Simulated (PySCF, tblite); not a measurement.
**C₅H₆BrFSi: geometry, infrared bands and NMR shifts**

What infrared bands and NMR shifts should C₅H₆BrFSi (`C#C[SiH2][C@@H]1C[C@]1(F)Br`) show?

Computed with tblite 0.8.0 and PySCF 2.14.0, with density-fitted response routines of our own, on a single molecule in the gas phase. Atoms count from 0, in the outputs and in this text.

### Step 1. Starting geometry

14 atoms, charge 0, multiplicity 1; geometry from: force field or distance geometry start.

Bonds of the start (Å): C0–C1 1.22, C1–Si2 1.86, Si2–C3 1.87, C3–C4 1.52, C4–C5 1.52, C5–F6 1.39, C5–Br7 1.89, C5–C3 1.50, C0–H8 1.06, Si2–H9 1.49, Si2–H10 1.49, C3–H11 1.07, C4–H12 1.08, C4–H13 1.08.

### Step 2. Optimising the geometry with GFN2-xTB

Job settings and geometry (Å):

```
{"job": {"kind": "relax", "xc": "GFN2-xTB", "basis": "xTB"}, "charge": 0, "multiplicity": 1}
C      3.243300    -1.385700    -0.440500
C      2.036000    -1.262700    -0.512100
Si     0.186600    -1.086400    -0.595800
C     -0.346800     0.673100    -0.258500
C     -0.700600     1.069600     1.162900
C     -1.756200     1.057900     0.075900
F     -2.121900     2.319800    -0.390400
Br    -3.191100    -0.158800     0.279800
H      4.299300    -1.490600    -0.383400
H     -0.447600    -2.010300     0.384400
H     -0.287400    -1.474800    -1.955200
H      0.207300     1.377800    -0.842700
H     -0.758600     0.328200     1.951700
H     -0.363100     2.042400     1.501800
```

The run is started by

```sh
> OMP_NUM_THREADS=1 python probes_run.py task.json out
```

The driver reads the jobs from task.json and runs them one after another.

Standard output:

```text
step      E/eV     max force
  0    -658.38369    1.756
  1    -658.44654    2.521
  2    -658.48077    1.830
  3    -658.51608    0.397
  4    -658.52680    0.262
  5    -658.54197    0.362
  6    -658.54729    0.199
  7    -658.55075    0.155
  8    -658.55339    0.216
  9    -658.55614    0.247
 10    -658.55875    0.170
 11    -658.56104    0.119
 12    -658.56267    0.100
 13    -658.56376    0.079
 14    -658.56459    0.082
 15    -658.56540    0.072
 16    -658.56625    0.078
 17    -658.56714    0.097
 18    -658.56804    0.105
 19    -658.56884    0.080
 20    -658.56944    0.050
 21    -658.56987    0.053
 22    -658.57023    0.045
 23    -658.57056    0.049
 24    -658.57087    0.037
 25    -658.57113    0.041
 26    -658.57130    0.035
 27    -658.57144    0.033
 28    -658.57155    0.028
 29    -658.57168    0.036
 30    -658.57181    0.041
 31    -658.57192    0.030
 32    -658.57200    0.021
 33    -658.57205    0.021
 34    -658.57211    0.021
 35    -658.57221    0.034
 36    -658.57232    0.042
 37    -658.57242    0.028
 38    -658.57248    0.024
 39    -658.57253    0.026
 40    -658.57262    0.037
 41    -658.57277    0.059
 42    -658.57299    0.062
 43    -658.57318    0.038
 44    -658.57328    0.025
 45    -658.57335    0.026
 46    -658.57343    0.035
 47    -658.57356    0.043
 48    -658.57375    0.048
 49    -658.57394    0.050
 50    -658.57410    0.034
 51    -658.57422    0.027
 52    -658.57430    0.020
 53    -658.57436    0.022
 54    -658.57441    0.020
 55    -658.57448    0.024
 56    -658.57458    0.031
 57    -658.57471    0.029
 58    -658.57483    0.033
 59    -658.57492    0.027
 60    -658.57502    0.024
 61    -658.57512    0.030
 62    -658.57522    0.025
 63    -658.57529    0.022
 64    -658.57535    0.020
 65    -658.57542    0.024
 66    -658.57550    0.029
 67    -658.57558    0.025
 68    -658.57564    0.017
 69    -658.57567    0.014
 70    -658.57570    0.020
 71    -658.57575    0.027
 72    -658.57582    0.028
 73    -658.57590    0.027
 74    -658.57597    0.022
 75    -658.57604    0.026
 76    -658.57611    0.028
 77    -658.57620    0.027
 78    -658.57628    0.025
 79    -658.57637    0.028
 80    -658.57646    0.034
 81    -658.57659    0.038
 82    -658.57676    0.038
 83    -658.57696    0.036
 84    -658.57712    0.030
 85    -658.57721    0.018
 86    -658.57726    0.025
 87    -658.57730    0.017
 88    -658.57736    0.016
 89    -658.57743    0.026
 90    -658.57752    0.033
 91    -658.57760    0.029
 92    -658.57764    0.018
 93    -658.57766    0.014
 94    -658.57768    0.016
 95    -658.57772    0.023
 96    -658.57778    0.027
 97    -658.57783    0.021
 98    -658.57786    0.016
 99    -658.57788    0.014
100    -658.57791    0.015
101    -658.57796    0.019
102    -658.57802    0.020
103    -658.57807    0.012
104    -658.57808    0.007
```

Relaxation path: (not every step is listed)

| step | energy from step 0 (eV) | largest force (eV/Å) |
| --- | --- | --- |
| 0 | 0.0000 | 1.7558 |
| 1 | -0.0629 | 2.5209 |
| 2 | -0.0971 | 1.8299 |
| 3 | -0.1324 | 0.3966 |
| 4 | -0.1431 | 0.2618 |
| 5 | -0.1583 | 0.3620 |
| 6 | -0.1636 | 0.1993 |
| 7 | -0.1671 | 0.1551 |
| 8 | -0.1697 | 0.2159 |
| 17 | -0.1834 | 0.0972 |
| 26 | -0.1876 | 0.0355 |
| 35 | -0.1885 | 0.0339 |
| 44 | -0.1896 | 0.0247 |
| 53 | -0.1907 | 0.0217 |
| 62 | -0.1915 | 0.0253 |
| 71 | -0.1921 | 0.0266 |
| 80 | -0.1928 | 0.0341 |
| 89 | -0.1937 | 0.0265 |
| 98 | -0.1942 | 0.0161 |
| 99 | -0.1942 | 0.0142 |
| 100 | -0.1942 | 0.0151 |
| 101 | -0.1943 | 0.0188 |
| 102 | -0.1943 | 0.0205 |
| 103 | -0.1944 | 0.0124 |
| 104 | -0.1944 | 0.0067 |

Close pairs (by a distance rule), those that changed most:

```
   bond  before (Å)  after (Å)  change (Å)
 C5–Br7       1.892      1.933      +0.041
  C5–F6       1.394      1.356      -0.039
  C4–C5       1.515      1.484      -0.031
 Si2–C3       1.869      1.897      +0.028
Si2–H10       1.491      1.464      -0.028
 Si2–H9       1.489      1.465      -0.024
  C3–C5       1.499      1.483      -0.015
 C3–H11       1.070      1.084      +0.014
```

The final coordinates are the input of the step that follows.

### Step 3. Vibrational analysis with GFN2-xTB

Job settings and geometry (Å):

```
{"job": {"kind": "ir", "xc": "GFN2-xTB", "basis": "xTB"}, "charge": 0, "multiplicity": 1}
C      3.185699    -1.328212    -0.599448
C      1.986276    -1.259895    -0.552482
Si     0.141251    -1.177545    -0.490111
C     -0.237228     0.648315    -0.139365
C     -0.759442     1.083550     1.215147
C     -1.642909     1.093294     0.022921
F     -2.028282     2.286965    -0.490938
Br    -3.104998    -0.163230    -0.120074
H      4.236097    -1.383185    -0.637204
H     -0.359290    -1.997717     0.615241
H     -0.431220    -1.544255    -1.786239
H      0.396300     1.371199    -0.641543
H     -0.930131     0.329324     1.969214
H     -0.452801     2.040919     1.612715
```

Standard output:

```text
mode    cm-1     km/mol
  1      34.6      0.91
  2      66.2      0.78
  3     103.7      0.72
  4     151.6      1.47
  5     216.0      2.97
  6     263.4     10.75
  7     274.3     10.46
  8     293.6      5.04
  9     327.2      6.16
 10     438.3     12.92
 11     477.0      3.35
 12     488.7     94.55
 13     576.6      1.57
 14     657.0     17.02
 15     683.1     17.11
 16     686.4     37.68
 17     698.3     29.67
 18     738.4    436.35
 19     756.9    208.86
 20     841.4     41.86
 21     921.2     20.49
 22     981.9     40.99
 23    1006.7     42.39
 24    1051.4     18.24
 25    1078.1     10.54
 26    1140.4     61.54
 27    1216.8      7.55
 28    1373.1     76.45
 29    1450.1     49.54
 30    2210.0     45.84
 31    2255.9    251.83
 32    2266.4    199.67
 33    3034.3     11.85
 34    3078.1      6.53
 35    3091.4     12.69
 36    3354.1      0.43
```

The strongest bands and the atoms that carry them (share of the mass-weighted mode):

```
cm⁻¹  km/mol                                 atoms
 489    94.5           H10 29 %, H9 23 %, Si2 17 %
 738   436.4           Si2 31 %, H9 25 %, H10 24 %
 757   208.9                     H9 46 %, H10 43 %
1140    61.5   C5 33 %, H11 23 %, C3 14 %, C4 12 %
1373    76.5  C5 33 %, C3 25 %, H12 18 %, H13 18 %
1450    49.5  H12 29 %, H13 28 %, C4 23 %, C5 11 %
2256   251.8                               H9 95 %
2266   199.7                              H10 95 %
```

### Step 4. NMR shieldings: PBE0/pcSseg-1

Settings changed since step 3:

```diff
@@ -1,2 +1,2 @@
-{"job": {"kind": "ir", "xc": "GFN2-xTB", "basis": "xTB"}, "charge": 0, "multiplicity": 1}
+{"job": {"kind": "nmr", "xc": "PBE0", "basis": "pcSseg-1"}, "charge": 0, "multiplicity": 1}
 C      3.185699    -1.328212    -0.599448
```

Method: GIAO PBE0/pcSseg-1 NMR shielding, non-relativistic, gas phase.

Standard output:

```text
coarse grid: 59776 points
cycle   1  E = -3156.3760349333  dE = -1.113e-01  |g| = 9.159e-01  |ddm| = 3.668e+00
cycle   2  E = -3156.3223437738  dE =  5.369e-02  |g| = 9.148e-01  |ddm| = 1.161e+00
cycle   3  E = -3156.4546756872  dE = -1.323e-01  |g| = 2.453e-01  |ddm| = 7.685e-01
cycle   4  E = -3156.4644448739  dE = -9.769e-03  |g| = 8.349e-02  |ddm| = 1.996e-01
cycle   5  E = -3156.4657713488  dE = -1.326e-03  |g| = 3.464e-02  |ddm| = 7.876e-02
cycle   6  E = -3156.4660493553  dE = -2.780e-04  |g| = 7.117e-03  |ddm| = 2.515e-02
cycle   7  E = -3156.4660619603  dE = -1.260e-05  |g| = 1.719e-03  |ddm| = 8.964e-03
cycle   8  E = -3156.4660627379  dE = -7.777e-07  |g| = 5.196e-04  |ddm| = 2.348e-03
final grid: 124880 points
cycle   9  E = -3156.4660619755  dE = -1.507e-08  |g| = 6.407e-04  |ddm| = 2.136e-03
cycle  10  E = -3156.4660618697  dE =  1.057e-07  |g| = 9.045e-04  |ddm| = 1.565e-03
cycle  11  E = -3156.4660620729  dE = -2.032e-07  |g| = 2.045e-04  |ddm| = 9.156e-04
cycle  12  E = -3156.4660620833  dE = -1.042e-08  |g| = 2.581e-05  |ddm| = 1.492e-04
cycle  13  E = -3156.4660620835  dE = -1.746e-10  |g| = 5.232e-06  |ddm| = 2.737e-05
converged SCF energy = -3156.4660620835

GIAO shielding tensors (ppm)
atom      isotropic    diamagn.    paramagn.     s11        s22        s33       span
  0 C       81.439     260.175    -178.736     -3.103     -0.791    248.210    251.313
  1 C      101.255     257.808    -156.553      3.529      9.612    290.625    287.097
  2 Si     410.273     878.739    -468.466    369.432    417.927    443.461     74.029
  3 C      169.256     251.939     -82.683    124.618    180.373    202.777     78.160
  4 C      162.073     250.755     -88.682    126.983    161.656    197.580     70.597
  5 C       79.550     245.941    -166.392     44.107     62.260    132.281     88.174
  6 F      310.271     468.947    -158.676    182.867    290.894    457.053    274.185
  7 Br    2016.679    3122.571   -1105.892   1155.600   1950.111   2944.325   1788.725
  8 H       29.702      32.698      -2.996     24.561     24.647     39.898     15.337
  9 H       27.690      27.760      -0.069     23.239     28.156     31.675      8.436
 10 H       26.865      27.257      -0.393     22.130     27.154     31.310      9.180
 11 H       30.386      30.976      -0.590     24.476     28.227     38.457     13.981
 12 H       30.633      30.008       0.625     25.745     28.780     37.374     11.629
 13 H       29.816      29.447       0.369     25.155     26.237     38.057     12.902
```

Run time: 2.1 min. Hardware: 1 thread of Intel Xeon at 2.50GHz, shared host; peak memory 0.8 GiB.

The references, computed at this level on geometries of the same kind, shield at (ppm): ¹H TMS 31.72, ¹³C TMS 186.9, ²⁹Si TMS 349.2, ¹⁹F CFCl3 170.9, ⁷⁹Br HBr 2622. Their shielding less the atom's gives the shift. The references are single molecules in the gas phase, so shifts against H2O, NH3, PH3, H3PO4 or CFCl3 are not on the usual liquid scales and can be off by tens of ppm.

```
atoms                                   environment  σ (ppm)  δ (ppm)  δ scaled to CDCl3
   C5  three-membered-ring carbon bearing a halogen     79.5    107.4               88.0
   C0                        terminal alkyne carbon     81.4    105.5              101.0
   C1                                 alkyne carbon    101.3     85.7               81.7
   C4                    three-membered-ring carbon    162.1     24.9               22.3
   C3                    three-membered-ring carbon    169.3     17.7               15.3
  H10           hydrogen on a silicon bonded to 2 C    26.86     4.85                  –
   H9           hydrogen on a silicon bonded to 2 C    27.69     4.03                  –
   H8          hydrogen on a terminal alkyne carbon    29.70     2.01               2.00
  H13      hydrogen on a three-membered-ring carbon    29.82     1.90               1.90
  H11      hydrogen on a three-membered-ring carbon    30.39     1.33               1.36
  H12      hydrogen on a three-membered-ring carbon    30.63     1.08               1.13
  Si2                    silicon bonded to 2 C, 2 H    410.3    -61.1                  –
   F6                     fluorine on an sp3 carbon    310.3   -139.3                  –
  Br7                           bromine bonded to C     2017      605                  –
```

The scaled column applies a straight-line fit of computed shieldings to shifts measured in CDCl3, with any fitted terms for Cl, Br or S neighbours, and one for carbons that bear F (root-mean-square error 0.16 ppm for H, 1.9 ppm for C).

The run also stored atomic charges by several schemes (e):

```csv
atoms,Mulliken,IAO,Hirshfeld,ESP fit
C0,-0.18,-0.18,-0.08,-0.33
C1,-0.19,-0.33,-0.16,-0.20
Si2,0.76,0.79,0.35,0.54
C3,-0.49,-0.43,-0.14,-0.28
C4,-0.14,-0.29,-0.09,-0.29
C5,0.20,0.25,0.09,0.06
F6,-0.27,-0.28,-0.09,-0.12
Br7,-0.12,-0.03,-0.01,-0.05
```

Mayer bond orders: C0–C1 2.54, C1–Si2 0.93, Si2–C3 0.81, C3–C4 0.92, C4–C5 0.93, C5–F6 0.95, C5–Br7 0.99, C5–C3 0.92.

Ring of atoms C3, C4, C5: NICS(0) -37.5, NICS(1) -7.3, NICS(1)zz -16.2 ppm (means of both faces).

In rings of three or four atoms NICS is ruled by the nearby σ bonds, so it says little on aromaticity.

Orbitals, density, ELF and potential are computed afterwards from the orbital file.

Frontier orbitals at PBE0/pcSseg-1, with the share of their density that lies nearest to each atom:

| orbital | energy (eV) | lies on |
| --- | --- | --- |
| HOMO | -7.84 | Br7 43 %; C5 13 %; C3, C4 about 9 % each |
| LUMO | -0.55 | Br7 33 %; C5 23 %; Si2 7 % |

ELF in a plane through or near 7 of the atoms.

Values, 10 rows by 14 columns:
```
0.00 0.00 0.00 0.00 0.00 0.00 0.00 0.00 0.00 0.00 0.00 0.00 0.00 0.00
0.00 0.00 0.00 0.00 0.00 0.00 0.00 0.00 0.00 0.00 0.00 0.00 0.00 0.00
0.00 0.00 0.00 0.00 0.01 0.00 0.00 0.00 0.50 0.47 0.00 0.00 0.00 0.00
0.00 0.00 0.91 0.70 0.46 0.12 0.02 0.12 0.65 0.41 0.00 0.00 0.00 0.00
0.00 0.02 0.99 0.91 0.81 0.58 0.16 0.55 0.55 0.55 0.04 0.00 0.00 0.00
0.00 0.00 0.14 0.66 0.73 0.93 0.20 0.89 0.59 0.59 0.06 0.02 0.00 0.00
0.00 0.00 0.03 0.43 0.58 0.58 0.72 0.31 0.23 0.35 0.81 0.47 0.00 0.00
0.00 0.00 0.00 0.01 0.02 0.40 0.94 0.14 0.81 0.35 0.80 0.47 0.00 0.00
0.00 0.00 0.00 0.00 0.00 0.08 0.44 0.01 0.43 0.60 0.31 0.04 0.00 0.00
0.00 0.00 0.00 0.00 0.00 0.00 0.00 0.00 0.00 0.01 0.00 0.00 0.00 0.00
```
The map spans 14.0 Å across and 9.4 Å up, centred on the molecule. Atoms in the plane (x, y in Å): C0 (-3.5, 0.4), C1 (-2.4, -0.1), Si2 (-0.8, -1.0), C3 (0.5, 0.3), C5 (1.9, 0.0), Br7 (2.5, -1.8), H8 (-4.4, 0.9).

On the surface of density 0.002 e/bohr³ the electrostatic potential runs from -0.77 V near F6 to 1.53 V near H8.

### Step 5. What came out

```
                                 quantity                                   value
strongest single infrared mode (GFN2-xTB)                    738 cm⁻¹, 436 km/mol
             zero-point energy (GFN2-xTB)                           54.7 kcal/mol
   ¹³C shifts against TMS (PBE0/pcSseg-1)      107.4, 105.5, 85.7, 24.9, 17.7 ppm
    ¹H shifts against TMS (PBE0/pcSseg-1)  4.85, 4.03, 2.01, 1.90, 1.33, 1.08 ppm
  ²⁹Si shifts against TMS (PBE0/pcSseg-1)                               -61.1 ppm
 ¹⁹F shifts against CFCl3 (PBE0/pcSseg-1)                              -139.3 ppm
  ⁷⁹Br shifts against HBr (PBE0/pcSseg-1)                                 605 ppm
    surface potential, least and greatest                      -0.77 V and 1.53 V
```

Relaxing lowered the energy by 0.194 eV in 104 steps; the close pair that moved most is C5–Br7, from 1.892 to 1.933 Å. All 36 modes are real, so the xTB geometry is a minimum. The strongest single mode, at 738 cm⁻¹, has its largest shares on Si2, H9 and H10 (the list is cut at 3 atoms). GFN2-xTB is a fitted tight-binding method: band positions and strengths are rough. Its intensities can rank the bands wrongly. C5 stands next to heavy halogen, whose spin-orbit shielding this run leaves out, so the computed shift lies too far downfield, most of all for carbon beside Br or I. At PBE0/pcSseg-1: The largest span, 1789 ppm, is at Br7, where the paramagnetic term is -1106 ppm. At PBE0/pcSseg-1, counted by nearest atom on the grid, the HOMO lies on Br7 43 %; C5 13 %, the LUMO on Br7 33 %; C5 23 %. Spin-orbit coupling is left out, which matters for shieldings and couplings at and beside the heavy atoms.
